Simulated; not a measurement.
# CdPt2: one candidate structure

Where does CdPt2 go from the start given, rutile type (P4_2/mnm, No. 136)?

Method: DFT PBE, scalar-relativistic, plane waves, PAW.

1 further run of the same task is left out (it didn't finish).

## Step 1: The starting structure

Symmetry: P4_2/mnm, No. 136, tetragonal system. The conventional cell has a = 5.637 Å, b = 5.637 Å, c = 3.631 Å, α = 90.00°, β = 90.00°, γ = 90.00°. Around Cd (site symmetry mmm) lie 6 Pt at 2.39 to 2.44 Å. Around Pt (site symmetry m2m) lie 3 Cd at 2.39 to 2.44 Å.

As a file:

```
CELL_PARAMETERS angstrom
5.63740 0.00000 0.00000
0.00000 5.63740 0.00000
0.00000 0.00000 3.63106
ATOMIC_POSITIONS crystal
Cd 0.00000 0.00000 0.00000
Cd 0.50000 0.50000 0.50000
Pt 0.30600 0.30600 0.00000
Pt 0.19400 0.80600 0.50000
Pt 0.69400 0.69400 0.00000
Pt 0.80600 0.19400 0.50000
```

## Step 2: A first look at the start

File input.yaml:

```yaml
crystal:
  lattice:
    - [5.6374021542, 0.0, 0.0]
    - [0.0, 5.6374021542, 0.0]
    - [0.0, 0.0, 3.6310563723]
  atoms:
    - { symbol: Cd, position: [0.0, 0.0, 0.0] }
    - { symbol: Cd, position: [0.5, 0.5, 0.5] }
    - { symbol: Pt, position: [0.306, 0.306, 0.0] }
    - { symbol: Pt, position: [0.194, 0.806, 0.5] }
    - { symbol: Pt, position: [0.694, 0.694, 0.0] }
    - { symbol: Pt, position: [0.806, 0.194, 0.5] }
basis:
  ecutwfc: 420
kpoints:
  mp_grid: { grid: [4, 4, 6] }
hamiltonian:
  xc: pbe
scf:
  occupations: { method: gaussian, width: 0.1 }
  lower_state_search: "off"
output:
  forces: true
  stress: true
  eigenvalues: true
```

Started as:

```console
$ dft run input.yaml --threads 1 --pin off --max-ram 2560MiB --backend cpu --events-out ev --progress --plain --runs-dir out
```

What it wrote, shortened:

```text
Warning: RAYON_NUM_THREADS=1 ignored (pool sized by the plan → 1); use --threads N
[...]
Pseudopotentials: kind: paw
Pseudopotential: Cd, paw, valence charge 20, recommended cutoff 420 eV (normal), Cd.paw
Pseudopotential: Pt, paw, valence charge 18, recommended cutoff 420 eV (normal), Pt.paw
Functional definition: PBE
[...]
Crystal: 6 atoms, lattice volume = 115.396 Å³
Basis set: ecut = 420 eV, 2249 PW (Γ), exchange–correlation on 80×80×50 points (8 copies of the dense FFT grid, shifted against one another)
Bands: 68, of which v1, the nominal top of the filled ones, is band 56 counted from 1 (55 counted from 0)
Symmetry: 16 space group operations
Space group: P42/mnm (ITA 136), of the structure as read, at distance tolerance 4.9e-5 Å
[...]
SCF converged after 6 iterations
Free energy (F): -66592.075621 eV
[...]
E sigma→0 (E₀):  -66592.068106 eV
Entropy (-TS):   -0.015030 eV (-2.505 meV/atom)
Fermi energy:    15.915299 eV
[...]
--- Forces (eV/Å), atoms counted from 1 ---
  atom   1  Cd     0.00000000     0.00000000     0.00000000
  atom   2  Cd    -0.00000000     0.00000000    -0.00000000
  atom   3  Pt    -1.26495774    -1.26495774    -0.00000000
  atom   4  Pt     1.26495774    -1.26495774     0.00000000
  atom   5  Pt     1.26495774     1.26495774     0.00000000
  atom   6  Pt    -1.26495774     1.26495774    -0.00000000
[...]
--- Stress (GPa, compression-positive) ---
       26.590199       0.000000      -0.000000
        0.000000      26.590199      -0.000000
       -0.000000      -0.000000      46.910857
  P = ⅓ Tr σ = 33.3638 GPa (333.638 kbar)
--- Band table (eV; the first three rows and the last of 24) ---
[...]
```

Wall time 8.6 s (1 thread of Arm Neoverse V2, shared host); peak memory 0.43 GiB.

The probe gives pressure 33.4 GPa, largest force 1.79 eV/Å, gap on this mesh none (metal). Stress or forces are large, so a loose relaxation on a coarse mesh comes first.

(Part 1 of 3 ends here.)
